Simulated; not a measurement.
# BaC8: from a guess to a relaxed structure

Where does this trial cell of BaC8 go when cell and atoms are let free?

Program: an electronic-structure code. Level of theory: DFT PBE, scalar-relativistic, plane waves, PAW. These are calculated values, not measurements.

### 1 The system as given

The structure is hexagonal, space group P-62m (No. 189). The conventional cell has a = 4.911 Å, b = 4.911 Å, c = 6.137 Å, α = 90.00°, β = 90.00°, γ = 120.00°. Ba (site symmetry -62m) has 14 C at 3.07 to 3.48 Å as nearest neighbours. C (site symmetry m2m) has 5 C at 1.83 to 1.97 Å as nearest neighbours. Around C (site symmetry 3) lie 4 C at 1.83 to 2.10 Å. Around C (site symmetry -62m) lie 3 C at 1.97 Å.

As a file:

```
Ba C
1.0
     4.91091    0.00000    0.00000
    -2.45546    4.25297    0.00000
     0.00000    0.00000    6.13721
Ba C
1 8
Direct
  0.00000 0.00000 0.00000
  0.59788 0.00000 0.50000
  0.00000 0.59788 0.50000
  0.40212 0.40212 0.50000
  0.33333 0.66667 0.32925
  0.33333 0.66667 0.67075
  0.66667 0.33333 0.67075
  0.66667 0.33333 0.32925
  0.00000 0.00000 0.50000
```

A structure generator made this guess: random cell by space group and Wyckoff sites (P-62m, No. 189). The dimensions are guesses.

### 2 The guess as it stands, on a coarse mesh

The input, input.yaml:

```yaml
crystal:
  lattice:
    - [4.91091008, 0.0, 0.0]
    - [-2.45545504, 4.25297289, 0.0]
    - [0.0, 0.0, 6.13721302]
  atoms:
    - { symbol: Ba, position: [0.0, 0.0, 0.0] }
    - { symbol: C, position: [0.59788424, 0.0, 0.5] }
    - { symbol: C, position: [0.0, 0.59788424, 0.5] }
    - { symbol: C, position: [0.40211576, 0.40211576, 0.5] }
    - { symbol: C, position: [0.33333333, 0.66666667, 0.32925374] }
    - { symbol: C, position: [0.33333333, 0.66666667, 0.67074626] }
    - { symbol: C, position: [0.66666667, 0.33333333, 0.67074626] }
    - { symbol: C, position: [0.66666667, 0.33333333, 0.32925374] }
    - { symbol: C, position: [0.0, 0.0, 0.5] }
basis:
  ecutwfc: 420
kpoints:
  mp_grid: { grid: [6, 6, 4] }
hamiltonian:
  xc: pbe
scf:
  occupations: { method: gaussian, width: 0.1 }
  lower_state_search: "off"
output:
  forces: true
  stress: true
  eigenvalues: true
```

Command:

```
$ dft run input.yaml --threads 1 --pin off --max-ram 2560MiB --backend cpu --events-out ev --progress --plain --runs-dir out
```

The log of the run (excerpt; [...] marks lines left out):

```text
[...]
SCF converged after 9 iterations
Free energy (F): -7936.861194 eV
[...]
E sigma→0 (E₀):  -7936.856459 eV
Entropy (-TS):   -0.009469 eV (-1.052 meV/atom)
Fermi energy:    7.012513 eV
[...]
--- Forces (eV/Å), atoms counted from 1 ---
  atom   1  Ba    -0.00000000     0.00000000    -0.00000000
  atom   2  C      2.71361896    -0.00000000    -0.00000000
  atom   3  C     -1.35680948     2.35006295     0.00000000
  atom   4  C     -1.35680948    -2.35006295     0.00000000
  atom   5  C     -0.00000000    -0.00000000     3.89545251
  atom   6  C      0.00000000    -0.00000000    -3.89545251
  atom   7  C      0.00000000     0.00000000    -3.89545251
  atom   8  C     -0.00000000    -0.00000000     3.89545251
[...]
--- Stress (GPa, compression-positive) ---
      -30.707305       0.000000       0.000000
        0.000000     -30.707305       0.000000
        0.000000       0.000000     -27.127372
  P = ⅓ Tr σ = -29.5140 GPa (-295.140 kbar)
--- Band table (eV; the first three rows and the last of 21) ---
[...]
```

Wall time 9.6 s (1 thread of Arm Neoverse V1, shared host); peak memory 0.42 GiB.

Read-out: pressure -29.5 GPa, largest force 3.90 eV/Å, gap on this mesh none (metal). A cheap, loose relaxation comes first.

### 3 Spin check on a coarse mesh

The input, input.yaml:

```yaml
crystal:
  lattice:
    - [4.91091008, 0.0, 0.0]
    - [-2.45545504, 4.25297289, 0.0]
    - [0.0, 0.0, 6.13721302]
  atoms:
    - { symbol: Ba, position: [0.0, 0.0, 0.0] }
    - { symbol: C, position: [0.59788424, 0.0, 0.5], spin: 1.0 }
    - { symbol: C, position: [0.0, 0.59788424, 0.5], spin: 1.0 }
    - { symbol: C, position: [0.40211576, 0.40211576, 0.5], spin: 1.0 }
    - { symbol: C, position: [0.33333333, 0.66666667, 0.32925374], spin: 1.0 }
    - { symbol: C, position: [0.33333333, 0.66666667, 0.67074626], spin: 1.0 }
    - { symbol: C, position: [0.66666667, 0.33333333, 0.67074626], spin: 1.0 }
    - { symbol: C, position: [0.66666667, 0.33333333, 0.32925374], spin: 1.0 }
    - { symbol: C, position: [0.0, 0.0, 0.5], spin: 1.0 }
basis:
  ecutwfc: 420
kpoints:
  mp_grid: { grid: [6, 6, 4] }
hamiltonian:
  xc: pbe
scf:
  occupations: { method: gaussian, width: 0.1 }
  lower_state_search: "off"
output:
  forces: true
  stress: true
  eigenvalues: true
  populations: true
magnetization:
  spin_polarized: true
```

Command:

```
$ dft run input.yaml --threads 1 --pin off --max-ram 2560MiB --backend cpu --events-out ev --progress --plain --runs-dir out
```

The log of the run (excerpt; [...] marks lines left out):

```text
[...]
SCF converged after 21 iterations
Magnetization: 0.0422 μB (21.0211 up, 20.9789 down)
Absolute magnetization: 0.0857 μB (∫|ρ↑−ρ↓|, with the PAW one-centre terms)
Spin contamination: 0.0021 ħ² per cell (⟨S²⟩ above its minimum at these occupations)
[...]
Free energy (F): -7936.861260 eV
[...]
E sigma→0 (E₀):  -7936.856725 eV
Entropy (-TS):   -0.009070 eV (-1.008 meV/atom)
Fermi energy:    7.006941 eV
[...]
--- Band table (eV; the first three rows and the last of 42) ---
[...]
--- Löwdin populations: 9 sites ---
  site symbol       q [e]    m [muB]
     0     Ba      8.3576    -0.0016
     1      C      3.9852    -0.0021
     2      C      3.9852    -0.0021
     3      C      3.9852    -0.0021
     4      C      4.2213    -0.0040
     5      C      4.2213    -0.0040
     6      C      4.2213    -0.0040
     7      C      4.2213    -0.0040
     8      C      4.4374     0.0664
  spilling = 0.008672 (of n_electrons = 42.000000)
```

Wall time 47 s (1 thread of Arm Neoverse V1, shared host); peak memory 0.46 GiB.

Per atom:

```
atom  Löwdin electrons
 Ba1              8.36
  C2              3.99
  C3              3.99
  C4              3.99
  C5              4.22
  C6              4.22
  C7              4.22
  C8              4.22
  C9              4.44
```

The Löwdin counts miss 0.36 of the 42 electrons, which the atomic orbitals do not span, so they are no charges.

The same cell is solved with trial moments on C. The workflow keeps spin only above 0.25 μB on a site, so the next run goes without spin.

(Continued in part 2 of 4.)
